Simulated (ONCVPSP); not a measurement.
# Pseudopotential generation for tungsten: ONCV, PBEsol

Do these settings give a usable potential? It is generated, then checked for transferability, scattering, ghosts and hardness.

Program: ONCVPSP 4.0.1.1 (patched build). Reference atom: PBEsol, scalar-relativistic, spherical and spin-unpolarised. All values are calculated.

## Step 1: The design

Typed settings, in words:

```
element                 : tungsten (W, Z = 74)
type                    : optimised norm-conserving Vanderbilt (ONCV)
frozen core             : [Kr] 4d10
valence charge          : 28
reference configuration : 4f13 5s2 5p6 5d5 6s2
partial waves           : 5s+6s: rc 2.05 bohr, ncon 3, nbas 7, qcut 7.4 1/bohr, 2 projectors; 5p: rc 1.85 bohr, ncon 4, nbas 8, qcut 6.7 1/bohr, 2 projectors, debl 3.6 Ha; 5d: rc 2.15 bohr, ncon 3, nbas 7, qcut 8.6 1/bohr, 2 projectors, debl 1.7 Ha; 4f: rc 0.65 bohr, ncon 4, nbas 9, qcut 31.8 1/bohr, 1 projector
local potential         : polynomial inside 0.50 bohr (lpopt 5, dvloc0 6 Ha)
core correction         : Teter function, fcfact 2.75, rcfact 1.7
```

The nodes and maxima of the atom's own shells, from an earlier all-electron run, set the scale for the radii.

All-electron outer shells of the reference configuration (PBEsol, scalar-relativistic, ld1.x):

| shell | level (eV) | outermost node (bohr) | outermost maximum (bohr) |
| --- | --- | --- | --- |
| 4d | -248.12 | 0.22 | 0.45 |
| 5s | -83.09 | 0.53 | 0.95 |
| 5p | -46.15 | 0.57 | 1.07 |
| 4f | -42.21 | – | 0.43 |
| 6s | -5.86 | 1.26 | 2.61 |
| 5d | -5.52 | 0.63 | 1.43 |
| 6p | -1.29 | 1.50 | 3.65 |

## Step 2: Generating the potential

The input, W.dat:

```
# ATOM AND REFERENCE CONFIGURATION
# atsym  z   nc   nv     iexc    psfile
  W 74.00    9    5  -116133      upf
#
#   n    l    f
    1    0    2.00
    2    0    2.00
    2    1    6.00
    3    0    2.00
    3    1    6.00
    3    2   10.00
    4    0    2.00
    4    1    6.00
    4    2   10.00
    4    3   13.00
    5    0    2.00
    5    1    6.00
    5    2    5.00
    6    0    2.00
#
# PSEUDOPOTENTIAL AND OPTIMIZATION
# lmax
    3
#
#   l,   rc,      ep,       ncon, nbas, qcut
    0    2.05    0.00    3    7    7.40
    1    1.85    0.00    4    8    6.70
    2    2.15    0.00    3    7    8.60
    3    0.65    0.00    4    9   31.80
#
# LOCAL POTENTIAL
# lloc, lpopt,  rc(5),   dvloc0
    4    5    0.50    6.00
#
# VANDERBILT-KLEINMAN-BYLANDER PROJECTORs
# l, nproj, debl
    0    2    0.70
    1    2    3.60
    2    2    1.70
    3    1    3.10
#
# MODEL CORE CHARGE
# icmod, fcfact, rcfact
    3    2.75    1.70
#
# LOG DERIVATIVE ANALYSIS
# epsh1, epsh2, depsh
   -5.00    5.00    0.04
#
# OUTPUT GRID
# rlmax, drl
    6.00    0.01
#
# TEST CONFIGURATIONS
# ncnf
    4
# nvcnf
#   n    l    f
    5
    4    3   14.00
    5    0    2.00
    5    1    6.00
    5    2    4.00
    6    0    2.00
#
    5
    4    3   14.00
    5    0    2.00
    5    1    6.00
    5    2    4.00
    6    0    1.00
#
    5
    4    3   14.00
    5    0    2.00
    5    1    6.00
    5    2    4.00
    6    0    0.00
#
    6
    4    3   14.00
    5    0    2.00
    5    1    6.00
    5    2    4.00
    6    0    0.00
    6    1    2.00
#
```

Launch:

```bash
oncvpsp.x < W.dat > W.out
```

Output in W.out (without the consistency checks and plot data):

```text
ONCVPSP  (Optimized Norm-Conservinng Vanderbilt PSeudopotential)
scalar-relativistic version 4.0.1.1, modified

#   n    l    f        energy (Ha)
    1    0    2.00    -2.5534198E+03
    2    0    2.00    -4.4104355E+02
    2    1    6.00    -3.8577147E+02
    3    0    2.00    -1.0191108E+02
    3    1    6.00    -8.5546932E+01
    3    2   10.00    -6.6722145E+01
    4    0    2.00    -2.1313025E+01
    4    1    6.00    -1.5933210E+01
    4    2   10.00    -9.1183705E+00
    4    3   13.00    -1.5513235E+00
    5    0    2.00    -3.0536165E+00
    5    1    6.00    -1.6961844E+00
    5    2    5.00    -2.0300527E-01
    6    0    2.00    -2.1538343E-01

Reference configufation results
  iterations    28
  all-electron total energy (Ha)   -1.61365641D+04

Begin loop to  construct optimized pseudo wave functions
and semi-local pseudopoentials for all angular momenta

Calculating optimized projector #   1

 for l=   0

    Fraction of norm inside rc  0.990116
    Optimizing pswf for qcut=   7.40 a_B^-1,  ecut=  27.37 Ha
    Residual kinetic energy error=  2.89D-08 Ha

    Energy error per electron        Cutoff
         Ha          eV             Ha
         0.01000     0.27211       10.23
         0.00100     0.02721       15.43
         0.00010     0.00272       19.10
         0.00001     0.00027       21.85

Calculating optimized projector #   2

 for l=   0

    Fraction of norm inside rc  0.152986
    Optimizing pswf for qcut=   7.40 a_B^-1,  ecut=  27.37 Ha
    Residual kinetic energy error=  3.23D-08 Ha

    Energy error per electron        Cutoff
         Ha          eV             Ha
         0.01000     0.27211        5.19
         0.00100     0.02721       14.45
         0.00010     0.00272       18.67
         0.00001     0.00027       21.71

   Wellstate for l =  1  n =  7
     eigenvalue =   1.9038
     asymptotic potential =   2.4038
     half-point radius =  3.4208

Calculating optimized projector #   1

 for l=   1

    Fraction of norm inside rc  0.917922
    Optimizing pswf for qcut=   6.70 a_B^-1,  ecut=  22.44 Ha
    Residual kinetic energy error=  3.71D-06 Ha

    Energy error per electron        Cutoff
         Ha          eV             Ha
         0.01000     0.27211        9.05
         0.00100     0.02721       11.31
         0.00010     0.00272       13.82
         0.00001     0.00027       20.09

Calculating optimized projector #   2

 for l=   1

    Fraction of norm inside rc  0.134553
    Optimizing pswf for qcut=   6.70 a_B^-1,  ecut=  22.44 Ha
    Residual kinetic energy error=  6.07D-05 Ha

    Energy error per electron        Cutoff
         Ha          eV             Ha
         0.01000     0.27211        8.70
         0.00100     0.02721       11.63
         0.00010     0.00272       21.17
         0.00001     0.00027       61.09

   Wellstate for l =  2  n =  7
     eigenvalue =   1.4970
     asymptotic potential =   1.9970
     half-point radius =  4.6980

Calculating optimized projector #   1

 for l=   2

    Fraction of norm inside rc  0.680612
    Optimizing pswf for qcut=   8.60 a_B^-1,  ecut=  37.00 Ha
    Residual kinetic energy error=  1.17D-09 Ha

    Energy error per electron        Cutoff
         Ha          eV             Ha
         0.01000     0.27211       11.49
         0.00100     0.02721       15.29
         0.00010     0.00272       18.31
         0.00001     0.00027       20.99

Calculating optimized projector #   2

 for l=   2

    Fraction of norm inside rc  0.115496
    Optimizing pswf for qcut=   8.60 a_B^-1,  ecut=  37.00 Ha
    Residual kinetic energy error=  8.47D-10 Ha

    Energy error per electron        Cutoff
         Ha          eV             Ha
         0.01000     0.27211       11.49
         0.00100     0.02721       15.48
         0.00010     0.00272       18.78
         0.00001     0.00027       21.72

Calculating optimized projector #   1

 for l=   3

    Fraction of norm inside rc  0.669278
    Optimizing pswf for qcut=  31.79 a_B^-1,  ecut= 505.34 Ha
    Residual kinetic energy error=  2.55D-08 Ha

    Energy error per electron        Cutoff
         Ha          eV             Ha
         0.01000     0.27211      313.18
         0.00100     0.02721      362.67
         0.00010     0.00272      403.78
         0.00001     0.00027      437.53

Construct Vanderbilt / Kleinmman-Bylander projectors

B matrix Hermiticity error, ll=   0
   1   2    3.9592E-04

  Orthonormal projector coefficients  4.2228E+01  1.5938E+00

B matrix Hermiticity error, ll=   1
   1   2   -5.3585E-04

  Orthonormal projector coefficients  2.7287E+01  1.4108E+00

B matrix Hermiticity error, ll=   2
   1   2   -1.4908E-04

  Orthonormal projector coefficients  1.5531E+01  8.8585E-01

Model core correction analysis
  based on d2Exc/dn_idn_j

d2excae - all-electron derivatives

   -2.611118D-02   -1.141274D-02   -8.044402D-03   -2.911380D-03
   -8.762547D-04
   -1.141260D-02   -2.797846D-02   -2.445733D-02   -1.133944D-02
   -1.684903D-03
   -8.044321D-03   -2.445737D-02   -2.432081D-02   -1.467704D-02
   -2.635220D-03
   -2.911365D-03   -1.133950D-02   -1.467706D-02   -1.748335D-02
   -1.176499D-02
   -8.762533D-04   -1.684893D-03   -2.635099D-03   -1.176304D-02
   -2.367845D-02

d2excps - pseudofunction derivatives with no core correction

   -5.164842D-02   -2.171360D-02   -1.213826D-02   -3.291870D-03
   -1.717405D-03
   -2.171374D-02   -2.570804D-02   -2.324427D-02   -1.106604D-02
   -1.646824D-03
   -1.213826D-02   -2.324422D-02   -2.432722D-02   -1.494960D-02
   -2.612252D-03
   -3.291869D-03   -1.106606D-02   -1.494961D-02   -1.775553D-02
   -1.175417D-02
   -1.717428D-03   -1.646818D-03   -2.612130D-03   -1.175222D-02
   -2.366914D-02

rms 2nd derivative error    6.026843E-03

rmatch, rhocmatch    0.6654   45.3053

Teter function model core charge with specified parameters

d2excps - pseudofunction derivatives with core correction

   -3.761210D-02   -1.524656D-02   -8.709688D-03   -2.556737D-03
   -1.203112D-03
   -1.524659D-02   -1.936818D-02   -1.832080D-02   -9.611086D-03
   -1.304390D-03
   -8.709665D-03   -1.832071D-02   -2.030143D-02   -1.368229D-02
   -2.389791D-03
   -2.556722D-03   -9.611038D-03   -1.368224D-02   -1.735436D-02
   -1.171398D-02
   -1.203114D-03   -1.304362D-03   -2.389668D-03   -1.171202D-02
   -2.364505D-02

rms 2nd derivative error    3.671590E-03

Pseudoatom total energy -375.273443

Diagnostic tests using Vanderbilt-Kleinman-Bylander pseudopotentials
  1 or more projectors used as specified by nproj input data

   l    rcore       rmatch      e in        delta e   norm test  slope test

   0   2.0609886   2.1235647  -3.0536165   0.0000010   1.0002080   1.0001835
   0   2.0609886   2.1235647  -0.2153834   0.0000024   1.0000347   1.0000125

   1   1.8505973   1.9067855  -1.6961844  -0.0000001   1.0001542   1.0001573
   1   1.8505973   1.9067855   1.9038156   0.0000504   1.0002403   1.0002403

   2   2.1620186   2.2276622  -0.2030053  -0.0000154   1.0000188   0.9999769
   2   2.1620186   2.2276622   1.4969947   0.0000410   1.0001538   1.0001538

   3   0.6535266   0.6733691  -1.5513235   0.0003642   1.0000462   0.9999214

 Testing for bound ghosts
   n   l    E NL Schr. Eq   E Basis Diag.   E Cutoff

       0                      -40.655433     45.19  WARNING - GHOST(-)
   1   0       -3.053616       -3.053558     45.19
   2   0       -0.215381       -0.203061     45.19

       1                      -18.044259     88.85  WARNING - GHOST(-)
   2   1       -1.696185       -1.696171     88.85

   3   2       -0.203021       -0.201922     55.24

   4   3       -1.550959       -1.535037    909.46

 Testing for highly-localized positive-energy ghosts
       l    <radius>/rc     E Basis Diag.   E Cutoff

       0        0.410501        2.036205     45.19  WARNING - GHOST(+)

       2        0.172483        0.208747     55.24  WARNING - GHOST(+)

Test configuration 0

   n   l     f        eae           eps        diff
   1   0  2.0000-2553.41981749
   2   0  2.0000 -441.04355457
   2   1  6.0000 -385.77147426
   3   0  2.0000 -101.91108004
   3   1  6.0000  -85.54693172
   3   2 10.0000  -66.72214460
   4   0  2.0000  -21.31302480
   4   1  6.0000  -15.93321038
   4   2 10.0000   -9.11837054
   4   3 13.0000   -1.55132350   -1.55095934    3.64D-04
   5   0  2.0000   -3.05361649   -3.05361550    9.85D-07
   5   1  6.0000   -1.69618442   -1.69618455   -1.32D-07
   5   2  5.0000   -0.20300527   -0.20302072   -1.54D-05
   6   0  2.0000   -0.21538343   -0.21538105    2.38D-06

    Total energies and differences
      AE_ref= -1.61365641D+04  AE_tst= -1.61365641D+04  dif=  0.00D+00
      PS_ref= -3.75273443D+02  PS_tst= -3.75273443D+02  dif=  1.14D-12
      PSP excitation error= -1.14D-12

Test configuration 1

psatom: WARNING lschvkbb convergence error n,l,iter=   3   2  48
ea(ii),et,emin,emax -1.717024E-01 -1.714769E-01 -1.714769E-01 -1.714769E-01
run_config: WARNING for fully non-local PS atom, stg. 1
 WARNING no output for configuration 2

Test configuration 2

psatom: WARNING lschvkbb convergence error n,l,iter=   3   2  49
ea(ii),et,emin,emax -4.116801E-01 -4.203120E-01 -4.203120E-01 -4.203120E-01
run_config: WARNING for fully non-local PS atom, stg. 1
 WARNING no output for configuration 3

Test configuration 3

psatom: WARNING lschvkbb convergence error n,l,iter=   3   2  48
ea(ii),et,emin,emax -6.672270E-01 -6.786601E-01 -6.786601E-01 -6.786601E-01
run_config: WARNING for fully non-local PS atom, stg. 1
 WARNING no output for configuration 4

Test configuration 4

psatom: WARNING lschvkbb convergence error n,l,iter=   3   2  48
ea(ii),et,emin,emax -6.672270E-01 -6.786601E-01 -6.786601E-01 -6.786601E-01
run_config: WARNING for fully non-local PS atom, stg. 1
 WARNING no output for configuration 5
```

It took 4.8 s on 1 thread of Neoverse-V2, shared host.

All-electron and pseudo partial waves u(r) = r·R(r), from the program's wave files:

```csv
r (bohr),5p AE,5p PS
0.108,0.2451,0.0265
0.215,0.0940,0.1021
0.322,-0.4775,0.2186
0.430,-0.4921,0.3641
0.538,-0.1277,0.5215
0.645,0.3058,0.6726
0.752,0.6611,0.8044
0.860,0.8983,0.9064
0.968,1.0214,0.9698
1.075,1.0562,0.9929
1.182,1.0305,0.9789
1.290,0.9663,0.9331
1.398,0.8811,0.8641
1.505,0.7880,0.7813
1.612,0.6941,0.6924
1.720,0.6036,0.6033
1.828,0.5200,0.5200
1.935,0.4455,0.4454
2.042,0.3794,0.3794
2.150,0.3212,0.3211
2.258,0.2709,0.2708
2.365,0.2280,0.2280
2.472,0.1915,0.1915
2.580,0.1602,0.1602
2.688,0.1337,0.1337
2.795,0.1116,0.1116
```

Densities times 4π (e/bohr³); a dash where the program caps the true core:

```csv
r (bohr),pseudo valence,true core,model core
0.108,12.03,–,121
0.322,211.3,419.9,96.24
0.538,81.2,135,59.93
0.752,31.57,20.01,28.77
0.968,15.61,2.366,10.02
1.182,8.76,0.2794,2.342
1.398,4.849,0.0331,0.2823
1.612,2.653,0.004112,0.005943
1.828,1.491,0.0005144,0.002314
2.042,0.9028,6.722e-05,0.001158
2.258,0.582,8.813e-06,6.957e-07
2.472,0.3956,1.16e-06,0.0001191
2.688,0.2764,1.599e-07,2.736e-05
```

## Step 3: The configuration tests of the same run

4 tests gave no usable energy difference (4f14 5s2 5p6 5d4 6s2; 4f14 5s2 5p6 5d4 6s1; 4f14 5s2 5p6 5d4 6s0; 4f14 5s2 5p6 5d4 6s0 6p2).

## Step 4: Does it scatter like the atom?

Taken from the files of the generation run. The phase is arctan(r·R′/R) of the radial function R, unwrapped, with energies in Ha. A pole is an energy at which the radial function vanishes at the test radius. The pseudo phase is shifted by a multiple of π to meet the all-electron one at the reference energy. Levels narrower than the energy grid can be missing from the poles. The last column is the largest difference on the grid between −0.5 and +0.5 Ha.

```tsv
channel	radius (bohr)	reference (Ha)	poles AE	poles PS	window around the reference with phases within 0.05 rad (Ha)	largest difference near zero (rad)
s	2.09	-0.22	-2.97, 2.96	-2.97, 1.97, 3.23	below 1.8	0.002
p	1.87	-1.70	-1.24	-1.24	the whole range	0.000
d	2.19	-0.20	0.41	0.20, 0.42	below 0.2	3.142
f	0.66	-1.55	4.31	4.45	the whole range	0.001
```

Phases (rad) along the scan:

```csv
E (Ha),d AE,d PS,f AE,f PS
-4.96,1.397,1.397,-0.146,-0.142
-4.48,1.385,1.385,-0.322,-0.319
-4.00,1.371,1.371,-0.493,-0.491
-3.52,1.354,1.354,-0.649,-0.648
-3.04,1.331,1.331,-0.787,-0.787
-2.56,1.299,1.299,-0.906,-0.906
-2.08,1.251,1.251,-1.007,-1.007
-1.60,1.167,1.167,-1.093,-1.093
-1.12,0.976,0.976,-1.165,-1.165
-0.64,0.189,0.188,-1.227,-1.227
-0.16,-1.189,-1.189,-1.281,-1.280
0.32,-1.534,-4.675,-1.327,-1.326
0.80,-1.692,-4.834,-1.369,-1.367
1.28,-1.847,-4.988,-1.405,-1.403
1.76,-2.134,-5.276,-1.438,-1.435
2.24,-3.070,-6.211,-1.467,-1.464
2.72,-4.108,-7.249,-1.494,-1.491
3.20,-4.412,-7.553,-1.519,-1.515
3.68,-4.536,-7.677,-1.542,-1.538
4.16,-4.605,-7.747,-1.564,-1.559
4.64,-4.653,-7.794,-1.585,-1.579
```

## Step 5: Plane-wave cutoff and ghosts

From the same output: the cutoffs (Ha) at which the residual kinetic energy of the hardest occupied pseudo-wave falls to 1 and 0.1 mHa per electron are 363 Ha and 404 Ha.

The program's own ghost test: GHOST(-) flagged for s at -1106.3 eV, p at -491.0 eV; GHOST(+) flagged for s at 55.4 eV, d at 5.7 eV.

Cutoff (Ha) at which the first wave of each channel reaches a given error (Ha per electron):

```csv
error,s,p,d,f
1.0e-02,10.2,9.1,11.5,313.2
3.2e-03,13.2,10.3,13.4,337.6
1.0e-03,15.4,11.3,15.3,362.7
3.2e-04,17.4,12.4,16.9,384.3
1.0e-04,19.1,13.8,18.3,403.8
3.2e-05,20.6,16.8,19.6,421.7
1.0e-05,21.8,20.1,21.0,437.5
```

## Step 6: Outcome

```
                                                quantity                              value
  cutoffs for 1 and 0.1 mHa per electron, occupied waves                  363 Ha and 404 Ha
                                            bound ghosts  s at -1106.29 eV, p at -491.01 eV
                                          GHOST(+) flags              s at 55 eV, d at 6 eV
                                     configuration tests        no usable energy difference
largest phase difference near zero energy, channels read                          3.142 rad
 rms error of d²Exc/dn², without and with the model core                  6.03 and 3.67 mHa
```

It has a bound ghost (s, p), a state that the atom doesn't have, and that rules the file out. Of the tests 4 gave no usable energy difference, which is a warning in itself. By its cutoff, 363 Ha for the looser tolerance, it is very hard. At the looser tolerance the 4f wave is the slowest; 5s needs 15 Ha. Near zero energy the largest phase difference among the channels read is 3.14 rad, in the d channel. A step near π is an extra or missing state, not a misfit of shape. The pseudo curves have a pole with no partner nearby in the atom's: d at 0.20 Ha. At positive energy that is a spurious or a displaced resonance. The program also flags highly localised states, GHOST(+) (s, d). These are tests on the free atom; a crystal test is still owed.
